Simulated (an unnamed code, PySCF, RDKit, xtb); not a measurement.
# CH5MgNO: ranking a sample of isomers, part 2 of 3

Which of a sample of isomers of CH5MgNO is the most stable in the gas at 298.15 K, and what are its properties? The sample is small against all isomers, and the most stable one of this formula need not be in it. One structure proposed beforehand is put among the starts (marked given), to see whether the search confirms or beats it.

xtb, the unnamed code and PySCF; isolated molecules.

**6. The relaxed candidates**

```tsv
label	spin	r2SCAN-D4/def2-SVP (kcal/mol)	PBE0-D4/def2-SVP, relaxed (kcal/mol)	time
c471	singlet	0.0	0.0	14 s
c404	triplet	58.6	59.3	97 s
c458	singlet	61.5	73.5	13 s
```

c471: Bond lengths: Mg2–N3 1.886 Å, C1–O4 1.370 Å, Mg2–O4 1.774 Å, C1–H5 1.109 Å, C1–H6 1.110 Å, C1–H7 1.109 Å, N3–H8 1.016 Å, N3–H9 1.016 Å. Some angles: N3–Mg2–O4 180.0°, C1–O4–Mg2 179.8°, Mg2–N3–H8 126.5°, Mg2–N3–H9 126.5°, O4–C1–H5 112.3°, O4–C1–H6 112.3°, O4–C1–H7 112.3°, H8–N3–H9 106.9°, H5–C1–H6 106.5°, H5–C1–H7 106.5°.

c404: Bond lengths: Mg2–N3 2.091 Å, C1–O4 1.367 Å, Mg2–O4 1.871 Å, C1–H5 1.110 Å, C1–H6 1.110 Å, C1–H7 1.110 Å, N3–H8 1.024 Å, N3–H9 1.024 Å. Some angles: N3–Mg2–O4 76.0°, C1–O4–Mg2 170.8°, Mg2–N3–H8 120.7°, Mg2–N3–H9 120.7°, O4–C1–H5 113.0°, O4–C1–H6 110.7°, O4–C1–H7 113.0°, H8–N3–H9 105.8°, H5–C1–H6 106.2°, H5–C1–H7 107.2°.

c458: Bond lengths: Mg2–N3 1.954 Å, C1–O4 1.404 Å, Mg2–O4 2.080 Å, C1–H5 1.101 Å, C1–H6 1.104 Å, C1–H7 1.103 Å, N3–H8 1.022 Å, Mg2–H9 1.696 Å. Some angles: N3–Mg2–O4 43.2°, C1–O4–Mg2 136.7°, Mg2–N3–H8 132.1°, N3–Mg2–H9 171.7°, O4–Mg2–H9 143.9°, O4–C1–H5 107.4°, O4–C1–H6 111.3°, O4–C1–H7 110.4°, H5–C1–H6 110.0°, H5–C1–H7 109.1°.

**7. Harmonic analysis of the finalists**

The lowest few in one piece go on as finalists. Harmonic vibrations at PBE0-D4/def2-SVP test each finalist and give the zero-point energy and the thermal terms. The first, c471:

input.yaml

```yaml
crystal:
  periodic: [false, false, false]
  atoms:
    - symbol: C
      position_ang: [0.588000, 1.651764, -1.284509]
    - symbol: Mg
      position_ang: [-0.170335, -0.726845, 0.626457]
    - symbol: N
      position_ang: [-0.626481, -2.152490, 1.773611]
    - symbol: O
      position_ang: [0.258901, 0.613937, -0.452852]
    - symbol: H
      position_ang: [1.631230, 1.998001, -1.133710]
    - symbol: H
      position_ang: [-0.062829, 2.537303, -1.131704]
    - symbol: H
      position_ang: [0.499575, 1.377323, -2.355859]
    - symbol: H
      position_ang: [-1.235076, -2.935162, 1.553219]
    - symbol: H
      position_ang: [-0.310119, -2.284430, 2.729655]
basis:
  gaussian: {orbitals: def2-SVP}
hamiltonian: {xc: {name: PBE0}, dispersion: d4}
scf: {lower_state_search: "off"}
phonons: {}
```

Launch:

```console
$ dft run input.yaml --threads 2 --pin off --max-ram 5220MiB --events-out events.jsonl --progress --plain --runs-dir runs
```

Standard output (excerpt; [...] marks lines left out):

```text
Warning: RAYON_NUM_THREADS=2 ignored (pool sized by the plan → 2); use --threads N
Functional definition: PBE0
  name "PBE0"
[...]
889 factors; integrals over basis functions are off by at most 3.6e-4 eV
[...]
mean field -10087.59955738 eV, -370.7124461133 hartree, gradient 5.3e-6 eV, S^2 0.000000; 0 other end points of the search recorded, 0 dependent functions left out
[...]
reference -10087.59958927 eV, -370.7124472851 hartree; 19, 19 occupied and 66, 66 virtual orbitals, 889 factors
[...]
WARN: phonons: modes at or below zero, which the zero-point energy, F, S and C_V leave out: 1, the lowest at -6.84 cm⁻¹. A minimum has none, and a first-order saddle one
[...]
Atom 7 at    -1.235076    -2.935162     1.553219 Å, force     0.000156     0.000264     0.000102 eV/Å
Atom 8 at    -0.310119    -2.284430     2.729655 Å, force     0.000003    -0.000049     0.000222 eV/Å
Dipole moment:    -0.044634    -0.138934     0.112105 e Å
Vibrations: -6.84 81.68 85.43 159.98 170.18 305.48 487.55 539.99 799.50 1189.80 1190.00 1312.24 1474.38 1474.77 1483.47 1530.59 2963.30 3029.36 3029.99 3597.45 3679.59 cm⁻¹, zero-point energy 1.772028 eV
Checks for a lower state left out: stability, starts, cluster_reference, orbital_swaps, neighbouring_geometries, increment
```

Wall time 35 s (2 threads of Intel Xeon 6975P-C (Granite Rapids), shared host).

**8. Zero-point energy and free-energy terms**

At 298.15 K and 1 atm, ideal gas, rigid rotor and harmonic oscillator:

```tsv
label	SMILES	spin	point group	lowest mode (cm⁻¹)	zero-point (kcal/mol)	G − E (kcal/mol)
c471	C[O][Mg][NH2]	singlet	C1	6i	40.9	22.2
c404	C[O][Mg][NH2]	triplet	Cs	51	40.4	20.3
c458	[CH3][O]1[NH][MgH]1 ‡	singlet	C1	116	39.0	20.5
```

Chiral structures get −RT ln 2 for their mirror image.

‡ marks the bonded skeleton alone, with all bonds drawn single: no Lewis structure was assigned that passes a check against the bond lengths.

c471 keeps an imaginary mode, a small one that points to a nearly free motion; the harmonic terms are rough for it.

**9. The final energy**

Single points at CCSD(T)/def2-SVP + MP2/def2-TZVPP - MP2/def2-SVP on the refined geometries decide the order.

c471, CCSD(T)/def2-SVP:

input.yaml

```yaml
crystal:
  periodic: [false, false, false]
  atoms:
    - {symbol: C, position_ang: [0.588000, 1.651764, -1.284509]}
    - {symbol: Mg, position_ang: [-0.170335, -0.726845, 0.626457]}
    - {symbol: "N", position_ang: [-0.626481, -2.152490, 1.773611]}
    - {symbol: O, position_ang: [0.258901, 0.613937, -0.452852]}
    - {symbol: H, position_ang: [1.631230, 1.998001, -1.133710]}
    - {symbol: H, position_ang: [-0.062829, 2.537303, -1.131704]}
    - {symbol: H, position_ang: [0.499575, 1.377323, -2.355859]}
    - {symbol: H, position_ang: [-1.235076, -2.935162, 1.553219]}
    - {symbol: H, position_ang: [-0.310119, -2.284430, 2.729655]}
basis:
  gaussian:
    orbitals: def2-SVP
correlation:
  method: ccsd_t
  frozen_orbitals: {C: 1, O: 1, H: 0, "N": 1, Mg: 1}
```

Launch:

```console
$ dft run input.yaml --threads 2 --pin off --max-ram 5220MiB --events-out events.jsonl --progress --plain --runs-dir runs
```

Standard output (excerpt; [...] marks lines left out):

```text
Warning: RAYON_NUM_THREADS=2 ignored (pool sized by the plan → 2); use --threads N
Functional definition: HF
  name "HF"
[...]
831 factors; integrals over basis functions are off by at most 1.2e-3 eV
[...]
mean field -10055.83275625 eV, -369.5450377038 hartree, gradient 2.4e-6 eV, S^2 0.000000; 0 other end points of the search recorded, 0 dependent functions left out
4 core orbitals not correlated: weight in the atoms' cores, before any rotation towards them, 1.000 or more for the frozen orbitals, at most 0.000 for the correlated occupied ones
reference -10055.83275625 eV, -369.5450377038 hartree; 15, 15 occupied and 66, 66 virtual orbitals, 831 factors
second order -14.77719578 eV of doubles, -0.00000000 eV of singles
cycle   1  -15.13968176 eV  change   -3.6e-1 eV  update   9.4e-2
[...]
cycle   9  -15.61763026 eV  change    2.8e-8 eV  update   2.1e-5
perturbative correction -0.37056170 eV, -0.0136178913 hartree
Total energy: -10071.82094820 eV, -370.1325929210 hartree
```

It took 2.5 s on 2 threads of Intel Xeon 6975P-C (Granite Rapids), shared host.

**10. c471 at MP2/def2-TZVPP**

Edit input.yaml of step 9 so:

```diff
@@ -5,3 +5,3 @@
     - {symbol: Mg, position_ang: [-0.170335, -0.726845, 0.626457]}
-    - {symbol: "N", position_ang: [-0.626481, -2.152490, 1.773611]}
+    - {symbol: N, position_ang: [-0.626481, -2.152490, 1.773611]}
     - {symbol: O, position_ang: [0.258901, 0.613937, -0.452852]}
@@ -14,5 +14,7 @@
   gaussian:
-    orbitals: def2-SVP
+    orbitals: def2-TZVPP
 correlation:
-  method: ccsd_t
+  method: mp2
   frozen_orbitals: {C: 1, O: 1, H: 0, "N": 1, Mg: 1}
+magnetization:
+  spin_polarized: false
```

Launch:

```console
$ dft run input.yaml --threads 2 --pin off --max-ram 5220MiB --events-out events.jsonl --progress --plain --runs-dir runs
```

Standard output (excerpt; [...] marks lines left out):

```text
Warning: RAYON_NUM_THREADS=2 ignored (pool sized by the plan → 2); use --threads N
[... 2 set-up lines as earlier in the session ...]
[...]
1249 factors; integrals over basis functions are off by at most 1.2e-3 eV
[...]
mean field -10063.25103604 eV, -369.8176544578 hartree, gradient 4.9e-6 eV, S^2 0.000000; 0 other end points of the search recorded, 0 dependent functions left out
4 core orbitals not correlated: weight in the atoms' cores, before any rotation towards them, 1.000 or more for the frozen orbitals, at most 0.000 for the correlated occupied ones
reference -10063.25103604 eV, -369.8176544578 hartree; 15, 15 occupied and 176, 176 virtual orbitals, 1249 factors
second order -22.79337322 eV of doubles, -0.00000000 eV of singles
Total energy: -10086.04440926 eV, -370.6552954737 hartree
```

Wall time 1.4 s (2 threads of Intel Xeon 6975P-C (Granite Rapids), shared host).

**11. c404 at CCSD(T)/def2-SVP**

input.yaml

```yaml
basis:
  gaussian: {orbitals: def2-SVP}
crystal:
  periodic: [false, false, false]
  atoms:
    - symbol: C
      position_ang: [0.485748, 0.939084, -0.805680]
    - symbol: Mg
      position_ang: [-0.737825, 0.293875, 2.110754]
    - symbol: N
      position_ang: [-0.852115, -1.451904, 0.964778]
    - symbol: O
      position_ang: [-0.009865, 0.786760, 0.459347]
    - symbol: H
      position_ang: [1.349423, 0.274201, -1.016281]
    - symbol: H
      position_ang: [0.847940, 1.976978, -0.962439]
    - symbol: H
      position_ang: [-0.272954, 0.752993, -1.594441]
    - symbol: H
      position_ang: [-1.486229, -1.509718, 0.162223]
    - symbol: H
      position_ang: [-0.001903, -1.950802, 0.685940]
magnetization: {spin_polarized: true, initial_magnetization: 2}
correlation: {method: ccsd_t, frozen_orbitals: {C: 1, O: 1, H: 0, "N": 1, Mg: 1}}
scf: {omitted_lower_state_checks: [cluster_reference]}
```

Launch:

```console
$ dft run input.yaml --threads 2 --pin off --max-ram 5220MiB --events-out events.jsonl --progress --plain --runs-dir runs
```

Standard output (excerpt; [...] marks lines left out):

```text
Warning: RAYON_NUM_THREADS=2 ignored (pool sized by the plan → 2); use --threads N
[... 2 set-up lines as earlier in the session ...]
[...]
832 factors; integrals over basis functions are off by at most 1.0e-3 eV
[...]
mean field -10053.81344200 eV, -369.4708292738 hartree, gradient 2.1e-6 eV, S^2 2.012299; 2 other end points of the search recorded, 0 dependent functions left out
4 core orbitals not correlated: weight in the atoms' cores, before any rotation towards them, 1.000 or more for the frozen orbitals, at most 0.000 for the correlated occupied ones
reference -10053.81344200 eV, -369.4708292738 hartree; 16, 14 occupied and 65, 67 virtual orbitals, 832 factors
second order -13.70326407 eV of doubles, -0.00000000 eV of singles
cycle   1  -14.25578649 eV  change   -5.5e-1 eV  update   1.1e-1
[...]
cycle  14  -14.83103360 eV  change   -1.2e-5 eV  update   2.2e-5
perturbative correction -0.38387870 eV, -0.0141072821 hartree
Total energy: -10069.02835430 eV, -370.0299669879 hartree
Checks for a lower state left out: cluster_reference
```

It took 11 s on 2 threads of Intel Xeon 6975P-C (Granite Rapids), shared host; peak memory 0.68 GiB.

**12. Putting it together**

Energies in kcal/mol from c471; G adds the thermal terms to the CCSD(T)/def2-SVP + MP2/def2-TZVPP - MP2/def2-SVP energy. The columns left of the relaxed level are at the tight-binding geometries.

```tsv
label	SMILES	spin	HF/STO-3G	r2SCAN-D4/def2-SVP	PBE0-D4/def2-SVP	HF/def2-SVP	MP2/def2-SVP	CCSD(T)/def2-SVP + MP2/def2-TZVPP - MP2/def2-SVP	G	share at equilibrium	T1
c471	C[O][Mg][NH2]	singlet	0.0	0.0	0.0	0.0	0.0	0.0	0.0	100.0 %	0.012
c404	C[O][Mg][NH2]	triplet	117.7	58.6	59.3	46.6	71.3	69.8	67.8	< 0.1 %	0.027
c458	[CH3][O]1[NH][MgH]1 ‡	singlet	25.5	61.5	73.5	79.2	79.8	74.4	72.7	< 0.1 %	0.013
```

‡ marks the bonded skeleton alone, with all bonds drawn single: no Lewis structure was assigned that passes a check against the bond lengths.

Lowest found: c471, `C[O][Mg][NH2]`, a singlet of point group C1. Bond lengths: Mg2–N3 1.886 Å, C1–O4 1.370 Å, Mg2–O4 1.774 Å, C1–H5 1.109 Å, C1–H6 1.110 Å, C1–H7 1.109 Å, N3–H8 1.016 Å, N3–H9 1.016 Å. Some angles: N3–Mg2–O4 180.0°, C1–O4–Mg2 179.8°, Mg2–N3–H8 126.5°, Mg2–N3–H9 126.5°, O4–C1–H5 112.3°, O4–C1–H6 112.3°, O4–C1–H7 112.3°, H8–N3–H9 106.9°, H5–C1–H6 106.5°, H5–C1–H7 106.5°.

```xyz
9

C     0.5880    1.6518   -1.2845
Mg   -0.1703   -0.7268    0.6265
N    -0.6265   -2.1525    1.7736
O     0.2589    0.6139   -0.4529
H     1.6312    1.9980   -1.1337
H    -0.0628    2.5373   -1.1317
H     0.4996    1.3773   -2.3559
H    -1.2351   -2.9352    1.5532
H    -0.3101   -2.2844    2.7297
```

**13. Density, orbitals and dipole (PBE0/def2-TZVPD)**

input.yaml

```yaml
crystal:
  periodic: [false, false, false]
  atoms:
    - {symbol: C, position_ang: [0.588000, 1.651764, -1.284509]}
    - {symbol: Mg, position_ang: [-0.170335, -0.726845, 0.626457]}
    - {symbol: "N", position_ang: [-0.626481, -2.152490, 1.773611]}
    - {symbol: O, position_ang: [0.258901, 0.613937, -0.452852]}
    - {symbol: H, position_ang: [1.631230, 1.998001, -1.133710]}
    - {symbol: H, position_ang: [-0.062829, 2.537303, -1.131704]}
    - {symbol: H, position_ang: [0.499575, 1.377323, -2.355859]}
    - {symbol: H, position_ang: [-1.235076, -2.935162, 1.553219]}
    - {symbol: H, position_ang: [-0.310119, -2.284430, 2.729655]}
basis:
  gaussian:
    orbitals: def2-TZVPD
hamiltonian:
  xc: pbe0
output:
  forces: true
  orbitals: {seedname: orbitals}
```

Launch:

```console
$ dft run input.yaml --threads 2 --pin off --max-ram 5220MiB --events-out events.jsonl --progress --plain --runs-dir runs
```

Standard output (excerpt; [...] marks lines left out):

```text
Warning: RAYON_NUM_THREADS=2 ignored (pool sized by the plan → 2); use --threads N
[... 2 set-up lines as earlier in the session ...]
[...]
1100 factors; their error is unknown
[...]
mean field -10095.00139870 eV, -370.9844587645 hartree, gradient 6.4e-5 eV, S^2 0.000000; 0 other end points of the search recorded, 0 dependent functions left out
[...]
reference -10095.00144692 eV, -370.9844605367 hartree; 19, 19 occupied and 175, 175 virtual orbitals, 1100 factors
[...]
Atom 4 at     1.631230     1.998001    -1.133710 Å, force    -0.246880    -0.111248    -0.008653 eV/Å
Atom 5 at    -0.062829     2.537303    -1.131704 Å, force     0.137923    -0.234268    -0.008715 eV/Å
Atom 6 at     0.499575     1.377323    -2.355859 Å, force     0.010345     0.029972     0.268921 eV/Å
Atom 7 at    -1.235076    -2.935162     1.553219 Å, force     0.173122     0.221179     0.065007 eV/Å
Atom 8 at    -0.310119    -2.284430     2.729655 Å, force    -0.091079     0.035110    -0.270726 eV/Å
Dipole moment:    -0.034922    -0.108672     0.087726 e Å
```

Wall time 3 s (2 threads of Intel Xeon 6975P-C (Granite Rapids), shared host).

[end of part 2 of 3]
